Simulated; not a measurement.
# BaC2: single points about a listed cell

A set of self-consistent runs on BaC2 under random distortions, distortions along a subgroup's directions, to map its energy surface near the listed cell.

Program: an electronic-structure code. Level of theory: DFT PBE, scalar-relativistic, plane waves, PAW. These are calculated values, not measurements.

## Step 1: The system as given

It takes space group R-3m (No. 166, trigonal). Conventional cell: a = 5.238 Å, b = 5.238 Å, c = 7.458 Å, α = 90.00°, β = 90.00°, γ = 120.00°. Ba (site symmetry -3m) is surrounded by 8 C at 3.08 to 3.10 Å. Around C (site symmetry 3m) lie 1 C at 1.27 Å.

Structure file:

```
CELL_PARAMETERS angstrom
2.61882 1.51197 2.48595
-2.61882 1.51197 2.48595
0.00000 -3.02395 2.48595
ATOMIC_POSITIONS crystal
Ba 0.00000 0.00000 0.00000
C 0.58494 0.58494 0.58494
C 0.41506 0.41506 0.41506
```

The structure comes from the Materials Project (structure only).

## Step 2: All atoms moved at random

What differs from the listed cell: strain xx, yy, zz, yz, xz, xy = +0.9, +1.4, +0.4, -0.1, +0.0, -0.1 %; atoms moved by 0.03 Å root mean square, at most 0.04 Å.

The input, input.yaml:

```yaml
crystal:
  lattice:
    - [2.6424678898, 1.5277759938, 2.4954295942]
    - [-2.6421484209, 1.5314423381, 2.4928631532]
    - [0.0033348818, -3.0701813838, 2.500814183]
  atoms:
    - { symbol: Ba, position: [-0.0041077541, -0.0015264363, 0.004990574] }
    - { symbol: C, position: [0.5927018508, 0.5901243515, 0.5828216887] }
    - { symbol: C, position: [0.4114026532, 0.4114026532, 0.4121863964] }
basis:
  ecutwfc: 420
kpoints:
  mp_grid: { grid: [9, 9, 9] }
hamiltonian:
  xc: pbe
scf:
  occupations: { method: gaussian, width: 0.02 }
output:
  forces: true
  stress: true
  eigenvalues: true
```

Command:

```bash
$ dft run input.yaml --threads 1 --pin off --max-ram 1331MiB --backend cpu --events-out ev --progress --plain --runs-dir out
```

## Step 3: Strain and moves within a subgroup

The input, input.yaml:

```yaml
crystal:
  lattice:
    - [2.5879415069, 1.4941487257, 2.3074862804]
    - [-2.5879415069, 1.4941487257, 2.3074862804]
    - [0.0, -2.9882974513, 2.3074862804]
  atoms:
    - { symbol: Ba, position: [0.0282033881, 0.0282033881, 0.0282033881] }
    - { symbol: C, position: [0.5740332074, 0.5740332074, 0.5740332074] }
    - { symbol: C, position: [0.3977634045, 0.3977634045, 0.3977634045] }
basis:
  ecutwfc: 420
kpoints:
  mp_grid: { grid: [9, 9, 9] }
hamiltonian:
  xc: pbe
scf:
  occupations: { method: gaussian, width: 0.02 }
output:
  forces: true
  stress: true
  eigenvalues: true
```

## Step 4: All atoms moved at random

The input, input.yaml:

```yaml
crystal:
  lattice:
    - [2.739798905, 1.5728431892, 2.597041296]
    - [-2.7533276442, 1.5990313628, 2.5953652529]
    - [0.015915254, -3.1888038906, 2.6064998236]
  atoms:
    - { symbol: Ba, position: [-0.008184864, 0.0073832319, -0.0154738175] }
    - { symbol: C, position: [0.5858711461, 0.5905106449, 0.591977334] }
    - { symbol: C, position: [0.4223107063, 0.4021069301, 0.4234986881] }
basis:
  ecutwfc: 420
kpoints:
  mp_grid: { grid: [9, 9, 9] }
hamiltonian:
  xc: pbe
scf:
  occupations: { method: gaussian, width: 0.02 }
output:
  forces: true
  stress: true
  eigenvalues: true
```

**Question.** What will these runs give? Wanted: for each run, case; energy; pressure; largest force.

**Answer**, as computed:

```
step                                case  energy (meV/atom)  pressure (GPa)  largest force (eV/Å)  gap on the mesh (eV)
   2           all atoms moved at random               +0.0            -5.4                  3.52                  1.46
   3  strain and moves within a subgroup             +104.3            12.2                  3.72                  1.30
   4           all atoms moved at random              +93.0            -9.7                  4.62                  1.66
```

Energies are counted from step 2, with the smearing taken to zero. 

**Reading.** Among the distorted cells of the listed formula and level the largest force, 4.62 eV/Å, acts on C2 in step 4. Among the distorted cells the gap runs from 1.30 eV to 1.66 eV. These runs have no spin-orbit coupling; with Ba it would split and shift bands.

Timing: 3 timed runs behind this (PBE single point; inputs of 3 atoms) took 4.1 to 20 s of wall time each, on one thread (processor not recorded). The program was a development build.
